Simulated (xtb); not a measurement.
**One shape, several levels: doublet C2H5In+**

Wanted: a comparison of 3 runs (GFN2-xTB, GFN0-xTB, GFN1-xTB) of doublet C2H5In+. 

The results are computed with xtb 6.7.1.

1 further run of the same task is left out (set aside as unsound or not needed).

### Step 1. Starting point

The species is C2H5In+ (8 atoms), meant as a doublet with charge +1. SMILES of the parent species: `C=[CH][InH2]`. Geometry: a GFN2-xTB relaxation, a rough one for these elements and not checked as a minimum. That shape belongs to the parent species and isn't relaxed for this state.

Bond lengths: C1–C2 1.322 Å, C2–In3 2.202 Å, C1–H4 1.086 Å, C1–H5 1.084 Å, C2–H6 1.086 Å, In3–H7 1.750 Å, In3–H8 1.740 Å. Angles: C1–C2–In3 118.2°, C1–C2–H6 120.7°, In3–C2–H6 121.1°, C2–C1–H4 121.0°, C2–C1–H5 123.3°, C2–In3–H7 125.2°, C2–In3–H8 119.4°, H4–C1–H5 115.7°, H7–In3–H8 115.4°.

### Step 2. Energy and gradient at GFN2-xTB (run 1)

File struc.tmol:

```
$coord
     -1.923778989392      2.054793701612     -0.111191485173  c
      0.375299608351      1.318802067854     -0.755134559400  c
      1.630474597588     -2.468605928382      0.428873343984  in
     -3.166103840982      0.825186706840      0.963420172857  h
     -2.699624947118      3.882782473746     -0.612611415081  h
      1.605624699050      2.554305008134     -1.838986978180  h
      4.597023359810     -3.780642776710     -0.217299607071  h
     -0.418914487307     -4.386621253094      2.142949425326  h
$end
```

Started as:

```console
$ xtb --gfn2 --grad -c 1 -u 1 -- struc.tmol > run.log 2> xtb.err
```

Log:

```text
* xtb version 6.7.1
[...]
          :  # basis functions                  23          :
[...]
          :  # electrons                        15          :
[...]
          :  Hamiltonian                  GFN2-xTB          :
[...]
          :  net charge                          1          :
          :  unpaired electrons                  1          :
[...]
   *** convergence criteria satisfied after 22 iterations ***
[...]
         ::                     SUMMARY                     ::
         :::::::::::::::::::::::::::::::::::::::::::::::::::::
         :: total energy              -7.451843606850 Eh    ::
         :: gradient norm              0.063913660182 Eh/a0 ::
         :: HOMO-LUMO gap              4.054947563536 eV    ::
         ::.................................................::
         :: SCC energy                -7.565450708640 Eh    ::
         :: -> isotropic ES            0.106688380059 Eh    ::
         :: -> anisotropic ES         -0.016069300006 Eh    ::
         :: -> anisotropic XC          0.007006353455 Eh    ::
         :: -> dispersion             -0.002663448944 Eh    ::
         :: repulsion energy           0.113607101790 Eh    ::
         :: add. restraining           0.000000000000 Eh    ::
         :: total charge               1.000000000000 e     ::
         :::::::::::::::::::::::::::::::::::::::::::::::::::::
[...]
         8        1.1256           -0.5995699             -16.3151 (HOMO)
         9                         -0.4505534             -12.2602 (LUMO)
[...]
     #   Z          covCN         q      C6AA      α(0)
     1   6 c        2.905    -0.045    29.106     8.846
     2   6 c        2.757    -0.028    28.688     8.771
     3  49 in       2.716     0.380   266.397    30.832
     4   1 h        0.925     0.172     1.251     1.749
     5   1 h        0.925     0.193     1.135     1.666
     6   1 h        0.925     0.181     1.201     1.714
     7   1 h        0.894     0.094     1.849     2.128
     8   1 h        0.897     0.053     2.283     2.365
[...]
     #   Z sym  total        # sym  WBO       # sym  WBO       # sym  WBO
 ---------------------------------------------------------------------------
     1   6 c    3.958 --     2 c    2.074     4 h    0.875     5 h    0.847
                             3 in   0.140
     2   6 c    3.736 --     1 c    2.074     6 h    0.875     3 in   0.577
     3  49 in   2.035 --     8 h    0.608     7 h    0.596     2 c    0.577
                             1 c    0.140
     4   1 h    0.959 --     1 c    0.875
     5   1 h    0.929 --     1 c    0.847
     6   1 h    0.954 --     2 c    0.875
     7   1 h    0.866 --     3 in   0.596     8 h    0.183
     8   1 h    0.881 --     3 in   0.608     7 h    0.183
 ---------------------------------------------------------------------------
[...]
molecular dipole:
                 x           y           z       tot (Debye)
 q only:        0.327      -0.302      -0.002
   full:        0.397      -0.309      -0.028       1.281
molecular quadrupole (traceless):
[...]
          | TOTAL ENERGY               -7.451843606850 Eh   |
          | GRADIENT NORM               0.063913660182 Eh/α |
          | HOMO-LUMO GAP               4.054947563536 eV   |
           -------------------------------------------------
[...]
```

Standard error:

```text
normal termination of xtb
```

Run time: 0.038 s. Hardware: 1 thread of Intel Xeon Platinum 8259CL at 2.50GHz (Skylake/Cascade Lake), shared host.

### Step 3. Energy and forces at GFN0-xTB (run 2)

File mol.coord:

```
$coord
     -1.923778989392      2.054793701612     -0.111191485173  c
      0.375299608351      1.318802067854     -0.755134559400  c
      1.630474597588     -2.468605928382      0.428873343984  in
     -3.166103840982      0.825186706840      0.963420172857  h
     -2.699624947118      3.882782473746     -0.612611415081  h
      1.605624699050      2.554305008134     -1.838986978180  h
      4.597023359810     -3.780642776710     -0.217299607071  h
     -0.418914487307     -4.386621253094      2.142949425326  h
$end
```

Started as:

```console
$ xtb mol.coord --gfn 0 --grad --chrg 1 -u 1 > mol.out
```

Log (excerpt; [...] marks lines left out):

```text
* xtb version 6.7.1
[...]
          :  # basis functions                  28          :
[...]
          :  # electrons                        15          :
[...]
 Zeroth order Hamiltonian       ...        0 min,  0.000 sec ( 10.587%)
[...]
         ::                     SUMMARY                     ::
         :::::::::::::::::::::::::::::::::::::::::::::::::::::
         :: total energy              -6.488125945178 Eh    ::
         :: gradient norm              0.069921339221 Eh/a0 ::
         :: HOMO-LUMO gap              4.097382400751 eV    ::
         ::.................................................::
         :: H0 energy                 -7.931113575061 Eh    ::
         :: repulsion energy           0.118602297316 Eh    ::
         :: electrostat energy         1.325491671682 Eh    ::
         :: -> Gsolv                   0.000000000000 Eh    ::
         ::    -> Gsasa                0.000000000000 Eh    ::
         ::    -> Gshift               0.000000000000 Eh    ::
         :: dispersion energy         -0.001106339114 Eh    ::
         :: short-range corr.          0.000000000000 Eh    ::
         :: add. restraining           0.000000000000 Eh    ::
         :: total charge               1.000000000000 e     ::
         :::::::::::::::::::::::::::::::::::::::::::::::::::::
[...]
         8        1.0000           -0.4283154             -11.6551 (HOMO)
         9                         -0.2777393              -7.5577 (LUMO)
[...]
     #   Z sym  total        # sym  WBO       # sym  WBO       # sym  WBO
 ---------------------------------------------------------------------------
     1   6 c    3.984 --     2 c    2.060     4 h    0.940     5 h    0.908
     2   6 c    3.632 --     1 c    2.060     6 h    0.947     3 in   0.473
     3  49 in   2.205 --     8 h    0.802     7 h    0.798     2 c    0.473
     4   1 h    0.988 --     1 c    0.940
     5   1 h    0.978 --     1 c    0.908
     6   1 h    0.991 --     2 c    0.947
     7   1 h    0.926 --     3 in   0.798
     8   1 h    0.930 --     3 in   0.802
 ---------------------------------------------------------------------------
[...]
          | TOTAL ENERGY               -6.488125945178 Eh   |
          | GRADIENT NORM               0.069921339221 Eh/α |
          | HOMO-LUMO GAP               4.097382400751 eV   |
           -------------------------------------------------
[...]
```

Standard error:

```text
normal termination of xtb
```

Wall time 0.034 s (1 thread of Intel Xeon Platinum 8259CL at 2.50GHz (Skylake/Cascade Lake), shared host).

### Step 4. Energy and forces at GFN1-xTB (run 3)

File geom.xyz:

```xyz
8
C2H5In
C     -1.01802     1.08735    -0.05884
C      0.19860     0.69788    -0.39960
In     0.86281    -1.30633     0.22695
H     -1.67543     0.43667     0.50982
H     -1.42858     2.05468    -0.32418
H      0.84966     1.35168    -0.97315
H      2.43264    -2.00063    -0.11499
H     -0.22168    -2.32130     1.13400
```

Started as:

```console
$ xtb geom.xyz --grad --gfn 1 --chrg 1 --uhf 1 -P 1 > run.log
```

Log:

```text
* xtb version 6.7.1
[...]
          :  # basis functions                  28          :
[...]
          :  # electrons                        15          :
[...]
          :  Hamiltonian                  GFN1-xTB          :
[...]
          :  net charge                          1          :
          :  unpaired electrons                  1          :
[...]
   *** convergence criteria satisfied after 14 iterations ***
[...]
         ::                     SUMMARY                     ::
         :::::::::::::::::::::::::::::::::::::::::::::::::::::
         :: total energy              -7.869756656220 Eh    ::
         :: gradient norm              0.068756755574 Eh/a0 ::
         :: HOMO-LUMO gap              4.250686023938 eV    ::
         ::.................................................::
         :: SCC energy                -7.982729800438 Eh    ::
         :: -> electrostatic           0.087437998364 Eh    ::
         :: repulsion energy           0.114913917707 Eh    ::
         :: dispersion energy         -0.001940773489 Eh    ::
         :: halogen bond corr.         0.000000000000 Eh    ::
         :: add. restraining           0.000000000000 Eh    ::
         :: total charge               1.000000000000 e     ::
         :::::::::::::::::::::::::::::::::::::::::::::::::::::
[...]
         8        1.0412           -0.6070912             -16.5198 (HOMO)
         9                         -0.4508813             -12.2691 (LUMO)
[...]
     #   Z sym  total        # sym  WBO       # sym  WBO       # sym  WBO
 ---------------------------------------------------------------------------
     1   6 C    3.977 --     2 C    2.084     4 H    0.932     5 H    0.891
     2   6 C    3.704 --     1 C    2.084     6 H    0.940     3 In   0.483
     3  49 In   1.949 --     8 H    0.703     7 H    0.675     2 C    0.483
     4   1 H    0.993 --     1 C    0.932
     5   1 H    0.967 --     1 C    0.891
     6   1 H    0.988 --     2 C    0.940
     7   1 H    0.948 --     3 In   0.675     8 H    0.187
     8   1 H    0.966 --     3 In   0.703     7 H    0.187
 ---------------------------------------------------------------------------
[...]
          | TOTAL ENERGY               -7.869756656220 Eh   |
          | GRADIENT NORM               0.068756755574 Eh/α |
          | HOMO-LUMO GAP               4.250686023938 eV   |
           -------------------------------------------------
[...]
```

Standard error:

```text
normal termination of xtb
```

Wall time 0.038 s (1 thread of Intel Xeon Platinum 8259CL at 2.50GHz (Skylake/Cascade Lake), shared host).

### Step 5. The series

```csv
run,level,energy (Eh),HOMO energy (eV),LUMO energy (eV),dispersion energy (kJ/mol),wall time
1,GFN2-xTB,-7.451844,-16.32,-12.26,-6.99,0.038 s
2,GFN0-xTB,-6.488126,-11.66,-7.56,-2.90,0.034 s
3,GFN1-xTB,-7.869757,-16.52,-12.27,-5.10,0.038 s
```

### Step 6. Summary of results

| quantity | value |
| --- | --- |
| run 3: total energy | -7.86976 Eh |
| run 3: HOMO energy (partly filled) | -16.52 eV |
| run 3: LUMO energy | -12.27 eV |
| run 3: dispersion energy | -5.10 kJ/mol |
| run 3: largest force on an atom | 2.247 eV/Å |

What this shows: Force-field and semi-empirical energies have zeros of their own, so their totals don't compare. All runs together took 0.11 s, the longest 0.038 s.
